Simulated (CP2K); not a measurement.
# CH2B2ClF (SMILES FB1CB1Cl) at MNDO

Aim: the vertical ionisation energy of CH2B2ClF at MNDO, from 2 runs. 

Program for the calculation: CP2K 2026.2.

3 further runs of the same task are left out: 2 that didn't finish, 1 set aside as unsound or not needed.

**1. The molecule**

The species is CH2B2ClF (7 atoms), meant as a singlet with charge 0. SMILES: `FB1CB1Cl`. Geometry: relaxed at GFN2-xTB.

Bond lengths: F1–B2 1.320 Å, B2–C3 1.583 Å, B2–B4 1.540 Å, C3–B4 1.582 Å, B4–Cl5 1.696 Å, C3–H6 1.083 Å, C3–H7 1.085 Å. Some angles: F1–B2–C3 126.5°, F1–B2–B4 158.1°, C3–B2–B4 60.9°, B2–C3–B4 58.2°, B2–B4–C3 60.9°, B2–B4–Cl5 157.3°, C3–B4–Cl5 128.4°, B2–C3–H6 138.4°, B2–C3–H7 105.5°, B4–C3–H6 111.2°.

**2. A single-point energy at MNDO**

qs.inp reads:

```
&GLOBAL
  PROJECT qs
  RUN_TYPE ENERGY
  PRINT_LEVEL MEDIUM
&END

&FORCE_EVAL
  METHOD QUICKSTEP
  &DFT
    # Quickstep
    &QS
      METHOD MNDO
      EPS_DEFAULT 1.0E-10
      &SE
        &COULOMB
          CUTOFF [angstrom] 50
          RC_RANGE [angstrom] 0
        &END
        &EXCHANGE
          CUTOFF [angstrom] 50
          RC_RANGE [angstrom] 0
        &END
      &END
    &END
    &POISSON
      PERIODIC NONE
      POISSON_SOLVER ANALYTIC
    &END
    &SCF
      SCF_GUESS ATOMIC
      EPS_SCF 1.0E-07
      MAX_SCF 100
      ADDED_MOS 8
      &DIAGONALIZATION
        ALGORITHM STANDARD
      &END
      &MIXING
        METHOD DIRECT_P_MIXING
        ALPHA 0.4
      &END
    &END
    # extra output
    &PRINT
      &MOMENTS
        PERIODIC F
        REFERENCE COM
        MAX_MOMENT 1
      &END
      &MO ON
        ENERGIES T
        OCCUPATION_NUMBERS T
        NDIGITS 6
        &EACH
          QS_SCF 0
        &END
        ADD_LAST NUMERIC
      &END
      &HIRSHFELD OFF
      &END
    &END
  &END
  &SUBSYS
    &CELL
      ABC 12.5 13.9 12.4
      PERIODIC NONE
    &END
    &COORD
      F      5.379105     4.985715     7.049475
      B      5.394615     6.255345     6.687685
      C      6.590515     7.274455     6.880745
      B      5.500535     7.473925     5.751315
      Cl     5.017305     8.914285     4.996695
      H      6.787235     8.202165     7.403305
      H      7.482695     6.662805     6.965375
    &END
  &END
&END
```

Command:

```
OMP_NUM_THREADS=1 cp2k.psmp -i qs.inp -o qs.out
```

Log:

```text
CP2K| version string:                                       CP2K version 2026.2
[...]
 GLOBAL| Method name                                                        CP2K
[...]
 GLOBAL| Run type                                                         ENERGY
[...]
                             - Atoms:                                          7
[...]
                             - Spherical basis functions:                     22
[...]
 Number of electrons:                                                         26
[...]
     1 P_Mix/Diag. 0.40E+00    0.0     0.75261280       -35.8910699792 -3.59E+01
[...]
    19 DIIS/Diag.  0.86E-07    0.0     0.00000008       -41.5698263294 -6.11E-13
  *** SCF run converged in    19 steps ***
  Core-core repulsion energy [eV]:                           1481.65552119626591
  Core Hamiltonian energy [eV]:                             -1851.79635303495024
  Two-electron integral energy [eV]:                        -1522.06333852257876
  Electronic energy [eV]:                                   -2612.82802229623985
  Total energy [eV]:                                        -1131.17250109997372
  Atomic reference energy [eV]:                              1128.52100005107718
  Heat of formation [kcal/mol]:                               -61.14507160891976
[...]
 SE_DIPOLE| Moment [Debye]         -0.94766508      -0.60737291      -0.57329471
 SE_DIPOLE| Derivative [a.u.]       0.00000000       0.00000000       0.00000000
 ENERGY| Total FORCE_EVAL ( QS ) energy [hartree]            -41.569826329410645
[...]
```

It took 0.27 s on 1 thread of Arm Neoverse V1, shared host.

**3. The doublet cation**

job.inp reads:

```
&global
    project job
    run_type ENERGY
    print_level MEDIUM
&end

&force_eval
    method Quickstep
    &dft
        charge 1
        multiplicity 2
        uks T
        &qs
            method MNDO
            eps_default 1.0E-10
            &se
                &coulomb
                    cutoff [angstrom] 50
                    rc_range [angstrom] 0
                &end
                &exchange
                    cutoff [angstrom] 50
                    rc_range [angstrom] 0
                &end
            &end
        &end
        &poisson
            periodic NONE
            poisson_solver ANALYTIC
        &end
        &scf
            scf_guess ATOMIC
            eps_scf 1.0E-07
            max_scf 40
            &ot
                minimizer DIIS
                preconditioner FULL_ALL
            &end
            &outer_scf
                eps_scf 1.0E-07
                max_scf 8
            &end
        &end
        &print
            &moments
                periodic F
                reference COM
                max_moment 1
            &end
            &mo_cubes
                nlumo 3
                nhomo -1
                write_cube F
            &end
            &hirshfeld OFF
            &end
        &end
    &end
    &subsys
        &cell
            abc 12.5 13.9 12.4
            periodic NONE
        &end
        &coord
            F      5.379105     4.985715     7.049475
            B      5.394615     6.255345     6.687685
            C      6.590515     7.274455     6.880745
            B      5.500535     7.473925     5.751315
            Cl     5.017305     8.914285     4.996695
            H      6.787235     8.202165     7.403305
            H      7.482695     6.662805     6.965375
        &end
    &end
&end
```

Command:

```
OMP_NUM_THREADS=1 cp2k.psmp -i job.inp > job.out 2>&1
```

Log:

```text
CP2K| version string:                                       CP2K version 2026.2
[...]
 GLOBAL| Method name                                                        CP2K
[...]
 GLOBAL| Run type                                                         ENERGY
[...]
                             - Atoms:                                          7
[...]
                             - Spherical basis functions:                     22
[...]
 Number of electrons:                                                         13
[...]
     1 OT DIIS     0.15E+00    0.0     0.22029290       -36.0767572895 -3.61E+01
[...]
    19 OT DIIS     0.15E+00    0.0     0.00000003       -41.1928346392 -1.70E-11
  *** SCF run converged in    19 steps ***
  Core-core repulsion energy [eV]:                           1481.65552119626591
  Core Hamiltonian energy [eV]:                             -1805.71302696212729
  Two-electron integral energy [eV]:                        -1593.71305948279837
  Electronic energy [eV]:                                   -2602.56955670352636
  Total energy [eV]:                                        -1120.91403550726068
  Atomic reference energy [eV]:                              1128.52100005107718
  Heat of formation [kcal/mol]:                               175.42078361679998
[...]
 SE_DIPOLE| Moment [Debye]         -2.08325683       0.42333622      -1.77113847
 SE_DIPOLE| Derivative [a.u.]       0.00000000       0.00000000       0.00000000
 *** WARNING in qs_scf_post_se.F:140 :: Printing of MO cube files not ***
 *** implemented for Semi-Empirical method.                           ***
 ENERGY| Total FORCE_EVAL ( QS ) energy [hartree]            -41.192834639212521
[...]
```

It took 1.1 s on 1 thread of Arm Neoverse V1, shared host.

**4. Outcome**

At MNDO:

```
                                          quantity           value
                    singlet CH2B2ClF: total energy    -41.56983 Eh
                   singlet CH2B2ClF: dipole moment          1.26 D
                     singlet CH2B2ClF: HOMO energy       -10.57 eV
                     singlet CH2B2ClF: LUMO energy        -0.78 eV
                   singlet CH2B2ClF: HOMO–LUMO gap         9.79 eV
               singlet CH2B2ClF: heat of formation  -61.1 kcal/mol
                      doublet cation: total energy    -41.19283 Eh
                 doublet cation: heat of formation  175.4 kcal/mol
vertical ionisation energy (to the doublet cation)       10.258 eV
```

The vertical ionisation energy comes to 10.26 eV (990 kJ/mol).
